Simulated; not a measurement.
# Cd2SeO: how the settings move a single-point run

Question: which choices in the input matter for Cd2SeO? The cell is built on a prototype (ordering on zincblende) and needn't be the phase found in nature.

Program: an electronic-structure code. Level of theory: reference: DFT, PBE, plane waves, PAW. These are calculated values, not measurements.

## (1) The structure to begin with

Symmetry: P-4m2, No. 115, tetragonal system. The conventional cell has a = 4.017 Å, b = 4.017 Å, c = 5.361 Å, α = 90.00°, β = 90.00°, γ = 90.00°. O (site symmetry -4m2) is surrounded by 4 Cd at 2.25 Å. Cd (site symmetry 2mm) has 2 O at 2.25 Å and 2 Se at 2.62 Å as nearest neighbours. Se (site symmetry -4m2) has 4 Cd at 2.62 Å as nearest neighbours.

Coordinates:

```
CELL_PARAMETERS angstrom
4.01694 0.00000 0.00000
0.00000 4.01694 0.00000
0.00000 0.00000 5.36109
ATOMIC_POSITIONS crystal
O 0.00000 0.00000 0.00000
Cd 0.00000 0.50000 0.81257
Se 0.50000 0.50000 0.50000
Cd 0.50000 0.00000 0.18743
```

## (2) The reference run

Input file input.yaml:

```yaml
crystal:
  lattice:
    - [4.016940725, 0.0, 0.0]
    - [0.0, 4.016940725, 0.0]
    - [0.0, 0.0, 5.361094123]
  atoms:
    - { symbol: O, position: [0.0, 0.0, 0.0] }
    - { symbol: Cd, position: [0.0, 0.5, 0.8125683485] }
    - { symbol: Se, position: [0.5, 0.5, 0.5] }
    - { symbol: Cd, position: [0.5, 0.0, 0.1874316515] }
kpoints:
  mp_grid: { grid: [4, 4, 4] }
hamiltonian:
  xc: pbe
scf:
  occupations: { method: fermi_dirac, width: 0.02 }
  n_extra_bands: 5
output:
  forces: true
  stress: true
  eigenvalues: true
  write_density: true
  write_potential: true
  elf: true
  volumetric_format: npy
```

Command:

```sh
dft run input.yaml --threads 4 --pin off --max-ram 3686MiB --backend cpu --events-out ev --progress --plain --runs-dir out
```

## (3) Variant: dr2_threshold 1.0e-12

input.yaml: that of step 2 with these lines changed.

```diff
@@ -17,2 +17,4 @@
   n_extra_bands: 5
+  convergence: { dr2_threshold: 1.0e-12 }
+  max_iter: 79
 output:
@@ -21,5 +23 @@
   eigenvalues: true
-  write_density: true
-  write_potential: true
-  elf: true
-  volumetric_format: npy
```

## (4) Changed: preconditioner kerker

input.yaml: that of step 2 with these lines changed.

```diff
@@ -17,2 +17,3 @@
   n_extra_bands: 5
+  mixing: { preconditioner: kerker }
 output:
@@ -21,5 +22 @@
   eigenvalues: true
-  write_density: true
-  write_potential: true
-  elf: true
-  volumetric_format: npy
```

## (5) Changed: preconditioner none

input.yaml: that of step 2 with these lines changed.

```diff
@@ -17,2 +17,3 @@
   n_extra_bands: 5
+  mixing: { preconditioner: none }
 output:
@@ -21,5 +22 @@
   eigenvalues: true
-  write_density: true
-  write_potential: true
-  elf: true
-  volumetric_format: npy
```

## (6) Changing settings: mp_grid.shift [0.5, 0.5, 0.5]

input.yaml: that of step 2 with these lines changed.

```diff
@@ -11,3 +11,3 @@
 kpoints:
-  mp_grid: { grid: [4, 4, 4] }
+  mp_grid: { grid: [4, 4, 4], shift: [0.5, 0.5, 0.5] }
 hamiltonian:
@@ -21,5 +21 @@
   eigenvalues: true
-  write_density: true
-  write_potential: true
-  elf: true
-  volumetric_format: npy
```

## (7) Changed: occupations.method gaussian, occupations.width 0.001

input.yaml: that of step 2 with these lines changed.

```diff
@@ -15,3 +15,3 @@
 scf:
-  occupations: { method: fermi_dirac, width: 0.02 }
+  occupations: { method: gaussian, width: 0.001 }
   n_extra_bands: 5
@@ -21,5 +21 @@
   eigenvalues: true
-  write_density: true
-  write_potential: true
-  elf: true
-  volumetric_format: npy
```

## (8) Variant: ecutwfc 900

input.yaml: that of step 2 with these lines changed.

```diff
@@ -21,5 +21,3 @@
   eigenvalues: true
-  write_density: true
-  write_potential: true
-  elf: true
-  volumetric_format: npy
+basis:
+  ecutwfc: 900
```

Q: Predict the outcome of this session. Wanted: for each run, ending; energy change; pressure; gap; force.

**Answer**, as computed:

```csv
run,ending,energy change,pressure (GPa),gap (eV),force (eV/Å),cycles,time
reference,converged,0,2.4,0.00,0.08,6,2.9 s
1: dr2_threshold 1.0e-12,converged,0.0 meV/atom,2.4,0.00,0.08,10,3 s
2: preconditioner kerker,converged,0.0 meV/atom,2.4,0.00,0.08,9,2.5 s
3: preconditioner none,converged,0.0 meV/atom,2.4,0.00,0.08,7,2.2 s
"4: mp_grid.shift [0.5, 0.5, 0.5]",converged,-12.0 meV/atom,2.3,1.32,0.11,8,1.2 s
"5: occupations.method gaussian, occupations.width 0.001",converged,+0.1 meV/atom (σ→0),2.4,0.00,0.08,12,3.2 s
6: ecutwfc 900,converged,-3.3 meV/atom,2.4,0.00,0.08,6,4.5 s
```

Times don't compare one to one where runs were asked for different outputs or read a saved state (see the inputs); cycles may leave out searches for a lower state.

Residual by cycle in the longest SCF loop of each run; runs are numbered as in the table. The quantity is the density residual dr2, in eV.

```csv
cycle,reference,run 1,run 2,run 3,run 4,run 5,run 6
1,0.00142,0.00142,0.00142,0.00142,0.00221,0.0015,0.00145
2,3.2e-4,3.2e-4,7.2e-4,3.8e-4,0.001,9.0e-4,3.9e-4
3,8.2e-5,8.2e-5,1.5e-4,5.3e-4,2.9e-4,5.1e-4,7.5e-5
4,1.4e-6,1.4e-6,7.3e-5,2.1e-5,4.9e-5,4.8e-4,1.8e-6
5,1.3e-7,1.3e-7,2.7e-5,1.4e-6,1.2e-5,3.3e-4,1.5e-7
6,5.3e-9,5.3e-9,5.5e-6,1.4e-7,9.6e-7,1.3e-4,1.2e-8
7,-,3.4e-10,9.3e-7,1.6e-8,1.7e-7,2.2e-5,-
8,-,1.2e-11,1.9e-7,-,2.2e-8,3.2e-6,-
9,-,1.6e-12,3.4e-8,-,-,1.2e-6,-
10,-,9.6e-14,-,-,-,7.9e-7,-
11,-,-,-,-,-,2.5e-7,-
12,-,-,-,-,-,2.0e-8,-
```

The pressure spans 2.3 to 2.4 GPa over the reference and the converged variants. The gap spans 0.00 to 1.32 eV over the reference and the converged variants (gaps read on unlike meshes, which can miss the band edges). Semilocal functionals close small gaps, so the missing gap need not be the real solid's. Of the variants the dearest is «ecutwfc 900» (4.5 s), the cheapest «mp_grid.shift [0.5, 0.5, 0.5]» (1.2 s), on a shared host.

Cost: 7 timed runs behind this (inputs of 4 atoms) needed 1.2 to 4.5 s of wall time each (median 2.9 s), on 4 threads of Arm Neoverse N1. For example: PBE single point, 2.9 s. The machines were shared, and the program was a development build.
